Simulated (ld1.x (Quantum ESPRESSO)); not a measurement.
# Pseudopotential generation for cadmium: TM, LDA (PW92), part 2 of 2

Aim: build the potential from the settings below, then test how well it stands in for the atom: other configurations, scattering, ghost states and the plane-wave cutoff that it needs.

ld1.x (Quantum ESPRESSO) 7.5; LDA (PW92), scalar-relativistic. The steps go on from the part before.

### Step 3. Configuration tests

Cd.test.in

```
 &input
   title='Cd', zed=48., rel=1, dft='PW', iswitch=2,
   config='[Kr] 4d10 5s2 5p0'
 /
 &test
   file_pseudo='Cd.UPF', nconf=10,
   configts(1)='4s2 4p6 4d10 5s2 5p0',
   configts(2)='4s2 4p6 4d10 5s1 5p0',
   configts(3)='4s2 4p6 4d10 5s0 5p0',
   configts(4)='4s2 4p6 4d9 5s0 5p0',
   configts(5)='4s2 4p6 4d10 5s1 5p1',
   configts(6)='4s2 4p6 4d8 5s0 5p0',
   configts(7)='4s1 4p6 4d10 5s2 5p0',
   configts(8)='4s2 4p6 4d10 5s0 5p2',
   configts(9)='4s2 4p6 4d10 5s1 5p0', lsdts(9)=1,
   configts(10)='4s2 4p6 4d9 5s0 5p0', lsdts(10)=1
 /
```

Started as:

```console
ld1.x < Cd.test.in > Cd.test.out
```

Cd.test.out, the pseudopotential blocks:

```text
     ---------------------- Testing the pseudopotential ----------------------

     Cd
     scalar relativistic calculation

     atomic number is 48.00   valence charge is 20.00
     dft =PW   lsd =0 sic =0 latt =0  beta=0.20 tr2=1.0E-14
     mesh =1239 r(mesh) =  99.86297 xmin = -7.00 dx = 0.01250

     n l     nl             e AE (Ry)        e PS (Ry)    De AE-PS (Ry)
     1 0     4S   1( 2.00)       -7.77944       -7.77957        0.00013
     2 1     4P   1( 6.00)       -4.92359       -4.92372        0.00013
     3 2     4D   1(10.00)       -0.87453       -0.87453        0.00001
     2 0     5S   1( 2.00)       -0.43769       -0.43965        0.00196
     3 1     5P   1( 0.00)       -0.09743       -0.09661       -0.00082

     eps = 3.6E-15  iter = 23

     Etot =  -11179.222207 Ry,   -5589.611104 Ha, -152101.066704 eV
     Etotps =  -359.085488 Ry,    -179.542744 Ha,   -4885.606954 eV

     Ekin =     121.944589 Ry,      60.972294 Ha,    1659.140650 eV
     Encl =    -726.977729 Ry,    -363.488865 Ha,   -9891.035890 eV
     Ehrt =     288.673942 Ry,     144.336971 Ha,    3927.609062 eV
     Ecxc =     -58.204012 Ry,     -29.102006 Ha,    -791.905929 eV
     (Ecc =     -23.543463 Ry,     -11.771731 Ha,    -320.325131 eV)
     Epseu=      15.477723 Ry,       7.738862 Ha,     210.585153 eV

     ---------------------- End of pseudopotential test ----------------------

     ---------------------- Testing the pseudopotential ----------------------

     Cd
     [...]
     n l     nl             e AE (Ry)        e PS (Ry)    De AE-PS (Ry)
     1 0     4S   1( 2.00)       -8.43466       -8.44786        0.01320  !
     2 1     4P   1( 6.00)       -5.57972       -5.59226        0.01253  !
     3 2     4D   1(10.00)       -1.52490       -1.53676        0.01186  !
     2 0     5S   1( 1.00)       -0.98867       -1.01057        0.02190  !
     3 1     5P   1( 0.00)       -0.55934       -0.58185        0.02252  !

     eps = 6.4E-15  iter = 18

     Etot =  -11178.515017 Ry,   -5589.257509 Ha, -152091.444898 eV
     Etotps =  -358.366784 Ry,    -179.183392 Ha,   -4875.828494 eV
     dEtot_ae =       0.707190 Ry
     dEtot_ps =       0.718704 Ry,   Delta E=      -0.011514 Ry

     [...]
     ---------------------- End of pseudopotential test ----------------------

     ---------------------- Testing the pseudopotential ----------------------

     Cd
     [...]
     n l     nl             e AE (Ry)        e PS (Ry)    De AE-PS (Ry)
     1 0     4S   1( 2.00)       -9.17699       -9.20466        0.02767  !
     2 1     4P   1( 6.00)       -6.32260       -6.34854        0.02593  !
     3 2     4D   1(10.00)       -2.25716       -2.28210        0.02495  !
     2 0     5S   1( 0.00)       -1.59135       -1.64591        0.05455  !
     3 1     5P   1( 0.00)       -1.08191       -1.14702        0.06511  !

     eps = 7.4E-15  iter = 14

     Etot =  -11177.227755 Ry,   -5588.613878 Ha, -152073.930805 eV
     Etotps =  -357.043035 Ry,    -178.521518 Ha,   -4857.817973 eV
     dEtot_ae =       1.994452 Ry
     dEtot_ps =       2.042452 Ry,   Delta E=      -0.048001 Ry

     [...]
     ---------------------- End of pseudopotential test ----------------------

     ---------------------- Testing the pseudopotential ----------------------

     Cd
     [...]
     n l     nl             e AE (Ry)        e PS (Ry)    De AE-PS (Ry)
     1 0     4S   1( 2.00)      -10.39467      -10.42340        0.02873  !
     2 1     4P   1( 6.00)       -7.52294       -7.55019        0.02725  !
     3 2     4D   1( 9.00)       -3.38539       -3.41211        0.02673  !
     2 0     5S   1( 0.00)       -2.39472       -2.46411        0.06939  !
     3 1     5P   1( 0.00)       -1.78761       -1.86638        0.07877  !

     eps = 2.1E-16  iter = 12

     Etot =  -11174.415625 Ry,   -5587.207812 Ha, -152035.669818 eV
     Etotps =  -354.204535 Ry,    -177.102268 Ha,   -4819.198208 eV
     dEtot_ae =       4.806582 Ry
     dEtot_ps =       4.880953 Ry,   Delta E=      -0.074370 Ry

     [...]
     ---------------------- End of pseudopotential test ----------------------

     ---------------------- Testing the pseudopotential ----------------------

     Cd
     [...]
     n l     nl             e AE (Ry)        e PS (Ry)    De AE-PS (Ry)
     1 0     4S   1( 2.00)       -7.92211       -7.92164       -0.00047
     2 1     4P   1( 6.00)       -5.06661       -5.06574       -0.00087
     3 2     4D   1(10.00)       -1.01338       -1.01213       -0.00125
     2 0     5S   1( 1.00)       -0.53047       -0.53163        0.00116
     3 1     5P   1( 1.00)       -0.16577       -0.15989       -0.00589  !

     eps = 2.7E-15  iter = 17

     Etot =  -11178.870254 Ry,   -5589.435127 Ha, -152096.278134 eV
     Etotps =  -358.728086 Ry,    -179.364043 Ha,   -4880.744253 eV
     dEtot_ae =       0.351953 Ry
     dEtot_ps =       0.357402 Ry,   Delta E=      -0.005449 Ry

     [...]
     ---------------------- End of pseudopotential test ----------------------

     ---------------------- Testing the pseudopotential ----------------------

     Cd
     [...]
     n l     nl             e AE (Ry)        e PS (Ry)    De AE-PS (Ry)
     1 0     4S   1( 2.00)      -11.71799      -11.74601        0.02802  !
     2 1     4P   1( 6.00)       -8.82446       -8.85140        0.02694  !
     3 2     4D   1( 8.00)       -4.61067       -4.63721        0.02654  !
     2 0     5S   1( 0.00)       -3.26763       -3.35213        0.08451  !
     3 1     5P   1( 0.00)       -2.57178       -2.66198        0.09021  !

     eps = 1.9E-15  iter = 10

     Etot =  -11170.425705 Ry,   -5585.212852 Ha, -151981.384194 eV
     Etotps =  -350.187183 Ry,    -175.093592 Ha,   -4764.539348 eV
     dEtot_ae =       8.796502 Ry
     dEtot_ps =       8.898305 Ry,   Delta E=      -0.101803 Ry

     [...]
     ---------------------- End of pseudopotential test ----------------------

     ---------------------- Testing the pseudopotential ----------------------

     Cd
     [...]
     n l     nl             e AE (Ry)        e PS (Ry)    De AE-PS (Ry)
     1 0     4S   1( 1.00)       -8.93353       -8.94194        0.00841  !
     2 1     4P   1( 6.00)       -6.04843       -6.05489        0.00646  !
     3 2     4D   1(10.00)       -1.89975       -1.90301        0.00326
     2 0     5S   1( 2.00)       -1.10731       -1.12125        0.01394  !
     3 1     5P   1( 0.00)       -0.63518       -0.64582        0.01063  !

     eps = 8.8E-15  iter = 17

     Etot =  -11170.883642 Ry,   -5585.441821 Ha, -151987.614744 eV
     Etotps =  -350.739034 Ry,    -175.369517 Ha,   -4772.047659 eV
     dEtot_ae =       8.338565 Ry
     dEtot_ps =       8.346454 Ry,   Delta E=      -0.007889 Ry

     [...]
     ---------------------- End of pseudopotential test ----------------------

     ---------------------- Testing the pseudopotential ----------------------

     Cd
     [...]
     n l     nl             e AE (Ry)        e PS (Ry)    De AE-PS (Ry)
     1 0     4S   1( 2.00)       -8.04329       -8.04331        0.00003
     2 1     4P   1( 6.00)       -5.18797       -5.18716       -0.00081
     3 2     4D   1(10.00)       -1.13022       -1.12866       -0.00156
     2 0     5S   1( 0.00)       -0.60429       -0.60536        0.00107
     3 1     5P   1( 2.00)       -0.21632       -0.20826       -0.00806  !

     eps = 6.0E-15  iter = 16

     Etot =  -11178.493681 Ry,   -5589.246840 Ha, -152091.154595 eV
     Etotps =  -358.343332 Ry,    -179.171666 Ha,   -4875.509414 eV
     dEtot_ae =       0.728527 Ry
     dEtot_ps =       0.742156 Ry,   Delta E=      -0.013629 Ry

     [...]
     ---------------------- End of pseudopotential test ----------------------

     ---------------------- Testing the pseudopotential ----------------------

     Cd
     [...]
     n l     nl             e AE (Ry)        e PS (Ry)    De AE-PS (Ry)
     1 0     4S   1( 1.00)       -8.43358       -8.44786        0.01428  !
     2 1     4P   1( 3.00)       -5.57950       -5.59296        0.01346  !
     3 2     4D   1( 5.00)       -1.53062       -1.54218        0.01155  !
     2 0     5S   1( 1.00)       -1.01441       -1.03012        0.01571  !
     3 1     5P   1( 0.00)       -0.58205       -0.59821        0.01616  !
     1 0     4S   2( 1.00)       -8.43082       -8.44450        0.01368  !
     2 1     4P   2( 3.00)       -5.57513       -5.58823        0.01309  !
     3 2     4D   2( 5.00)       -1.51420       -1.52796        0.01376  !
     2 0     5S   2( 0.00)       -0.95378       -0.98689        0.03311  !
     3 1     5P   2( 0.00)       -0.52721       -0.56212        0.03490  !

     eps = 5.8E-15  iter = 19

     Etot =  -11178.529981 Ry,   -5589.264990 Ha, -152091.648486 eV
     Etotps =  -358.377556 Ry,    -179.188778 Ha,   -4875.975045 eV
     dEtot_ae =       0.692226 Ry
     dEtot_ps =       0.707932 Ry,   Delta E=      -0.015706 Ry

     [...]
     ---------------------- End of pseudopotential test ----------------------

     ---------------------- Testing the pseudopotential ----------------------

     Cd
     [...]
     n l     nl             e AE (Ry)        e PS (Ry)    De AE-PS (Ry)
     1 0     4S   1( 1.00)      -10.42186      -10.45144        0.02958  !
     2 1     4P   1( 3.00)       -7.55041       -7.57855        0.02814  !
     3 2     4D   1( 5.00)       -3.41122       -3.43828        0.02706  !
     2 0     5S   1( 0.00)       -2.40618       -2.47350        0.06733  !
     3 1     5P   1( 0.00)       -1.79575       -1.87252        0.07677  !
     1 0     4S   2( 1.00)      -10.36524      -10.39290        0.02766  !
     2 1     4P   2( 3.00)       -7.49326       -7.51942        0.02617  !
     3 2     4D   2( 4.00)       -3.35756       -3.38386        0.02630  !
     2 0     5S   2( 0.00)       -2.38234       -2.45403        0.07169  !
     3 1     5P   2( 0.00)       -1.77880       -1.85982        0.08102  !

     eps = 3.1E-16  iter = 12

     Etot =  -11174.429032 Ry,   -5587.214516 Ha, -152035.852241 eV
     Etotps =  -354.218136 Ry,    -177.109068 Ha,   -4819.383251 eV
     dEtot_ae =       4.793175 Ry
     dEtot_ps =       4.867352 Ry,   Delta E=      -0.074178 Ry

     [...]
     ---------------------- End of pseudopotential test ----------------------
```

Energies count from the reference configuration 4s2 4p6 4d10 5s2 5p0; the error is all-electron less pseudo. Spin-polarised rows fill open shells by Hund's rule and count from the unpolarised reference.

| valence configuration | charge | ΔE all-electron (eV) | error AE − PS (meV) |
| --- | --- | --- | --- |
| 4s2 4p6 4d10 5s1 5p0 | +1 | 9.622 | -157 |
| 4s2 4p6 4d10 5s0 5p0 | +2 | 27.136 | -653 |
| 4s2 4p6 4d9 5s0 5p0 | +3 | 65.397 | -1012 |
| 4s2 4p6 4d10 5s1 5p1 | 0 | 4.789 | -74 |
| 4s2 4p6 4d8 5s0 5p0 | +4 | 119.683 | -1385 |
| 4s1 4p6 4d10 5s2 5p0 | +1 | 113.452 | -107 |
| 4s2 4p6 4d10 5s0 5p2 | 0 | 9.912 | -185 |
| 4s2 4p6 4d10 5s1 5p0 (spin-polarised) | +1 | 9.418 | -214 |
| 4s2 4p6 4d9 5s0 5p0 (spin-polarised) | +3 | 65.214 | -1009 |

### Step 4. Scattering by logarithmic derivatives

Taken from the files of the generation run. The phase is arctan(r·u′/u) with u = r·R, unwrapped, with energies in Ry. A pole is an energy at which the radial function vanishes at the test radius. The pseudo phase is shifted by a multiple of π to meet the all-electron one at the reference energy. Levels narrower than the energy grid can be missing from the poles. The last column is the largest difference on the grid between −1 and +1 Ry.

| channel | radius (bohr) | reference (Ry) | poles AE | poles PS | window around the reference with phases within 0.05 rad (Ry) | largest difference near zero (rad) |
| --- | --- | --- | --- | --- | --- | --- |
| s | 1.75 | -7.78 | -7.51 | -7.50 | below 1.0 | 0.035 |
| p | 1.75 | -4.92 | -4.42 | -4.42 | the whole range | 0.004 |
| d | 1.75 | -0.87 | 0.40 | 0.41 | the whole range | 0.002 |

Phases (rad) along the scan:

| E (Ry) | s AE | s PS | d AE | d PS |
| --- | --- | --- | --- | --- |
| -10.00 | 1.329 | 1.329 | 1.385 | 1.385 |
| -9.52 | 1.306 | 1.307 | 1.380 | 1.380 |
| -9.04 | 1.266 | 1.267 | 1.374 | 1.375 |
| -8.56 | 1.167 | 1.167 | 1.368 | 1.368 |
| -8.08 | 0.313 | 0.314 | 1.361 | 1.362 |
| -7.60 | -1.523 | -1.522 | 1.354 | 1.354 |
| -7.12 | -1.669 | -1.669 | 1.345 | 1.346 |
| -6.64 | -1.721 | -1.720 | 1.336 | 1.336 |
| -6.16 | -1.751 | -1.750 | 1.324 | 1.325 |
| -5.68 | -1.774 | -1.773 | 1.311 | 1.312 |
| -5.20 | -1.794 | -1.794 | 1.296 | 1.296 |
| -4.72 | -1.814 | -1.813 | 1.276 | 1.277 |
| -4.24 | -1.834 | -1.833 | 1.252 | 1.253 |
| -3.76 | -1.856 | -1.855 | 1.219 | 1.220 |
| -3.28 | -1.881 | -1.880 | 1.174 | 1.175 |
| -2.80 | -1.909 | -1.909 | 1.103 | 1.105 |
| -2.32 | -1.944 | -1.943 | 0.979 | 0.981 |
| -1.84 | -1.987 | -1.986 | 0.702 | 0.705 |
| -1.36 | -2.042 | -2.042 | -0.058 | -0.056 |
| -0.88 | -2.115 | -2.116 | -0.988 | -0.988 |
| -0.40 | -2.216 | -2.221 | -1.353 | -1.353 |
| 0.08 | -2.365 | -2.376 | -1.508 | -1.507 |
| 0.56 | -2.590 | -2.615 | -1.596 | -1.594 |
| 1.04 | -2.925 | -2.973 | -1.656 | -1.654 |
| 1.52 | -3.347 | -3.416 | -1.703 | -1.700 |
| 2.00 | -3.737 | -3.805 | -1.745 | -1.741 |
| 2.48 | -4.017 | -4.073 | -1.785 | -1.780 |
| 2.96 | -4.200 | -4.246 | -1.828 | -1.821 |
| 3.44 | -4.323 | -4.362 | -1.876 | -1.866 |
| 3.92 | -4.410 | -4.444 | -1.934 | -1.920 |
| 4.40 | -4.473 | -4.504 | -2.009 | -1.988 |
| 4.88 | -4.521 | -4.551 | -2.111 | -2.079 |

### Step 5. Cutoff and ghost test in a Bessel basis

This step uses the generator's waves and projectors in a separate script. Basis: spherical Bessel functions vanishing at 20 bohr, q² up to the cutoff; potential fixed at the reference.

All-electron valence levels (Ry): 4s -7.7794, 5s -0.4377, 4p -4.9236, 5p -0.0974, 4d -0.8745. The lowest levels of each channel (Ry) by cutoff; the last column sums, over occupied levels, occupation times the distance from the level at 400 Ry. A positive value at high cutoff is not a bound level.

| cutoff (Ry) | s #1 | s #2 | p #1 | p #2 | d #1 | f #1 | Σ f·Δε (mRy) |
| --- | --- | --- | --- | --- | --- | --- | --- |
| 8 | -6.6696 | -0.3366 | -2.5606 | -0.0216 | 0.0582 | 0.1142 | 25931.0 |
| 21 | -6.9333 | -0.3833 | -4.6270 | -0.0830 | -0.2867 | 0.1142 | 9462.2 |
| 50 | -7.6899 | -0.4299 | -4.8228 | -0.0935 | -0.8532 | 0.1142 | 1016.2 |
| 90 | -7.7374 | -0.4347 | -4.9157 | -0.0963 | -0.8743 | 0.1142 | 142.8 |
| 180 | -7.7773 | -0.4394 | -4.9229 | -0.0966 | -0.8744 | 0.1142 | 9.2 |
| 260 | -7.7793 | -0.4396 | -4.9235 | -0.0966 | -0.8744 | 0.1142 | 1.0 |
| 350 | -7.7794 | -0.4396 | -4.9236 | -0.0966 | -0.8744 | 0.1142 | 0.1 |
| 400 | -7.7795 | -0.4396 | -4.9236 | -0.0966 | -0.8744 | 0.1142 | 0.0 |

The sum stays within 10 mRy from 180 Ry and within 1 mRy from 260 Ry. The sum leaves out empty levels, which can need more. Ghost test: no level below the all-electron spectrum of its channel (s, p, d, f tested).

### Step 6. Results

The summary covers parts 1 to 2.

| quantity | value |
| --- | --- |
| cutoffs for 10 and 1 mRy, occupied levels | 180 Ry and 260 Ry |
| bound ghosts | none found |
| largest miss of a reference level | 27 meV (5s) |
| largest test error (AE − PS), unpolarised tests | -1385 meV, for 4s2 4p6 4d8 5s0 5p0 |
| largest phase difference near zero energy, channels read | 0.035 rad |

What this shows: By total energies transferability is poor: the largest error is 1385 meV on 119.7 eV, for 4s2 4p6 4d8 5s0 5p0. That test lies far up in energy; among those under 40 eV, nearer to bonding, the largest error is 653 meV. By its cutoff, 180 Ry for the looser tolerance, it is very hard. The slowest occupied level is 4s: taken alone it needs 230 Ry to come within 1 mRy, against 180 Ry for 4p. The Bessel-basis test finds no level below the valence levels. Near zero energy the largest phase difference among the channels read is 0.04 rad, in the s channel. These are tests on the free atom; a crystal test is still owed.

Cost: the run behind this took 1.5 s of wall time on one thread of Arm Neoverse V2. The machine was shared with other jobs.
